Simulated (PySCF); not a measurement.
# One shape, several levels: C3H8AsB (SMILES C/C=C\B[AsH2])

We compute a comparison of 6 runs (HF/6-31G**, HF/def2-SVP, TPSSh/STO-3G, B3LYP/6-31G*, B3LYP/6-31G**, PBE0/def2-SVP) of C3H8AsB. Input form: a Python script.

The results are computed with PySCF 2.14.0.

### 1 The system as given

C3H8AsB has 13 atoms, charge 0, and is taken as a singlet. As SMILES, `C/C=C\B[AsH2]`. Geometry: a GFN2-xTB relaxation, a rough one for these elements and not checked as a minimum. This is one conformer, not always the lowest.

Bond lengths: C1–C2 1.494 Å, C2–C3 1.342 Å, C3–B4 1.539 Å, B4–As5 2.036 Å, C1–H6 1.087 Å, C1–H7 1.089 Å, C1–H8 1.089 Å, C2–H9 1.085 Å, C3–H10 1.089 Å, B4–H11 1.175 Å, As5–H12 1.509 Å, As5–H13 1.509 Å. Some angles: C1–C2–C3 125.7°, C2–C3–B4 126.8°, C3–B4–As5 120.1°, C1–C2–H9 114.8°, C3–C2–H9 119.5°, C2–C1–H6 110.9°, C2–C1–H7 110.6°, C2–C1–H8 110.6°, C2–C3–H10 115.2°, B4–C3–H10 118.0°.

### 2 Energy and gradient at HF/6-31G(d,p) (spherical functions) (run 1)

input.py

```python
# C/C=C\B[AsH2]
import pyscf.grad
from pyscf import gto, scf

molecule = gto.Mole()
molecule.atom = [
    ('C', (-1.754620, -0.526000, 1.082310)),
    ('C', (-0.360360, -0.027940, 1.283950)),
    ('C', (0.533620, 0.214090, 0.313210)),
    ('B', (0.321690, 0.034560, -1.200040)),
    ('As', (1.840090, 0.428760, -2.497580)),
    ('H', (-2.274980, -0.619570, 2.031900)),
    ('H', (-2.315390, 0.153660, 0.442980)),
    ('H', (-1.746160, -1.498900, 0.593140)),
    ('H', (-0.082590, 0.139810, 2.319590)),
    ('H', (1.504230, 0.570060, 0.655210)),
    ('H', (-0.716670, -0.332360, -1.608910)),
    ('H', (2.862970, -0.253390, -1.622600)),
    ('H', (2.188190, 1.717240, -1.793140)),
]
molecule.max_memory = 1860
molecule.verbose = 4
molecule.basis = '6-31g**'
molecule.spin = 0
molecule.build()

calc0 = scf.RHF(molecule)
calc0.conv_tol = 1e-10
calc0.kernel()
if not calc0.converged:
    calc0 = calc0.newton().run(calc0.mo_coeff, calc0.mo_occ)

e_tot = calc0.e_tot
print('E = %.10f Eh' % e_tot)
grad = calc0.Gradients().kernel()
dip = calc0.dip_moment()
pop, q = calc0.mulliken_pop()
```

Started as:

```console
$ OMP_NUM_THREADS=1 python input.py
```

What it wrote:

```text
PySCF version 2.14.0

[... 71 lines left out ...]
converged SCF energy = -2376.81677298909
[... 12 lines left out ...]
Dipole moment(X, Y, Z, Debye): -1.48541, -0.31632,  2.51673
[... 142 lines left out ...]
charge of   12H =     -0.04258
```

Wall time 59 s (1 thread of Intel Xeon at 2.70GHz, shared host); peak memory 0.38 GiB.

### 3 Energy and forces at HF/def2-SVP (run 2)

input.py

```python
# C/C=C\B[AsH2]
from pyscf import gto

mol = gto.M(
    atom=[
    ('C', (-1.754620, -0.526000, 1.082310)),
    ('C', (-0.360360, -0.027940, 1.283950)),
    ('C', (0.533620, 0.214090, 0.313210)),
    ('B', (0.321690, 0.034560, -1.200040)),
    ('As', (1.840090, 0.428760, -2.497580)),
    ('H', (-2.274980, -0.619570, 2.031900)),
    ('H', (-2.315390, 0.153660, 0.442980)),
    ('H', (-1.746160, -1.498900, 0.593140)),
    ('H', (-0.082590, 0.139810, 2.319590)),
    ('H', (1.504230, 0.570060, 0.655210)),
    ('H', (-0.716670, -0.332360, -1.608910)),
    ('H', (2.862970, -0.253390, -1.622600)),
    ('H', (2.188190, 1.717240, -1.793140)),
],
    verbose=4,
    charge=0,
    max_memory=1860,
    basis='def2-svp',
)

mf = mol.RHF()
mf.conv_tol = 1e-10
mf.kernel()
if not mf.converged:
    mf = mf.newton().run(mf.mo_coeff, mf.mo_occ)

e_final = mf.e_tot
print('Final energy', e_final)
grad = mf.nuc_grad_method().kernel()
dip = mf.dip_moment()
pop, q = mf.mulliken_pop()
```

Started as:

```console
$ OMP_NUM_THREADS=1 python input.py
```

What it wrote:

```text
PySCF version 2.14.0

[... 71 lines left out ...]
converged SCF energy = -2376.7227030237
Final energy -2376.7227030237027
[... 11 lines left out ...]
Dipole moment(X, Y, Z, Debye): -1.54767, -0.35044,  2.36937
[... 142 lines left out ...]
charge of   12H =     -0.05958
```

Run time: 35 s. Hardware: 1 thread of Intel Xeon at 2.70GHz, shared host; peak memory 0.38 GiB.

Runs 3 to 5 aren't shown in full; the table further down has their settings and results.

### 4 Energy and forces at PBE0/def2-SVP (run 6)

start.xyz

```xyz
13

C     -1.754620    -0.526000     1.082310
C     -0.360360    -0.027940     1.283950
C      0.533620     0.214090     0.313210
B      0.321690     0.034560    -1.200040
As     1.840090     0.428760    -2.497580
H     -2.274980    -0.619570     2.031900
H     -2.315390     0.153660     0.442980
H     -1.746160    -1.498900     0.593140
H     -0.082590     0.139810     2.319590
H      1.504230     0.570060     0.655210
H     -0.716670    -0.332360    -1.608910
H      2.862970    -0.253390    -1.622600
H      2.188190     1.717240    -1.793140
```

run.py

```python
# C/C=C\B[AsH2]
import pyscf.grad
from pyscf import gto, dft

mol = gto.Mole()
mol.atom = 'start.xyz'
mol.verbose = 4
mol.basis = 'def2-svp'
mol.max_memory = 1860
mol.charge = 0
mol.spin = 0
mol.build()

myscf = dft.RKS(mol)
myscf.xc = 'pbe0'
myscf.conv_tol = 1e-10
myscf.grids.level = 5
myscf.kernel()
if not myscf.converged:
    myscf = myscf.newton().run(myscf.mo_coeff, myscf.mo_occ)

e_tot = myscf.e_tot
print('Final energy', e_tot)
grad = myscf.Gradients().kernel()
dip = myscf.dip_moment()
pop, q = myscf.mulliken_pop()
```

Started as:

```console
$ OMP_NUM_THREADS=1 python run.py
```

What it wrote:

```text
PySCF version 2.14.0

[... 80 lines left out ...]
converged SCF energy = -2378.97479308476
Final energy -2378.9747930847566
[... 12 lines left out ...]
Dipole moment(X, Y, Z, Debye): -1.39656, -0.29556,  2.44222
[... 142 lines left out ...]
charge of   12H =     -0.02116
```

Run time: 1.7 min. Hardware: 1 thread of Intel Xeon at 2.70GHz, shared host; peak memory 1.4 GiB.

### 5 The series

| run | level | integration grid | Cartesian functions | energy (Eh) | dipole moment (D) | HOMO energy (eV) | LUMO energy (eV) | wall time |
| --- | --- | --- | --- | --- | --- | --- | --- | --- |
| 1 | HF/6-31G** (spherical functions) | – | no | -2376.816773 | 2.94 | -9.35 | 1.65 | 59 s |
| 2 | HF/def2-SVP | – | no | -2376.722703 | 2.85 | -9.42 | 1.33 | 35 s |
| 3 | TPSSh/STO-3G | 5 | no | -2352.859500 | 2.51 | -3.79 | -0.18 | 41 s |
| 4 | B3LYP/6-31G* (Cartesian functions) | 5 | yes | -2379.575634 | 2.99 | -6.56 | -2.19 | 94 s |
| 5 | B3LYP/6-31G** (spherical functions) | 5 | no | -2379.578142 | 2.97 | -6.56 | -2.19 | 2.2 min |
| 6 | PBE0/def2-SVP | 5 | no | -2378.974793 | 2.83 | -6.87 | -2.29 | 1.7 min |

### 6 Outcome

| quantity | value |
| --- | --- |
| run 6: total energy | -2378.97479 Eh |
| run 6: dipole moment | 2.83 D |
| run 6: HOMO energy | -6.87 eV |
| run 6: LUMO energy | -2.29 eV |
| run 6: HOMO–LUMO gap | 4.58 eV |
| run 6: largest force on an atom | 1.023 eV/Å |

**Reading.** The dipole moment (its size) runs from 2.51 D (TPSSh/STO-3G) to 2.99 D (B3LYP/6-31G*). The two ends differ in method and basis. The HOMO–LUMO gap runs from 3.61 eV (TPSSh/STO-3G) to 11.00 eV (HF/6-31G**). Totals of different functionals can't be ranked against each other. In run 3 the basis is minimal, so the values are rough. All runs together took 7.7 min, the longest 2.2 min.
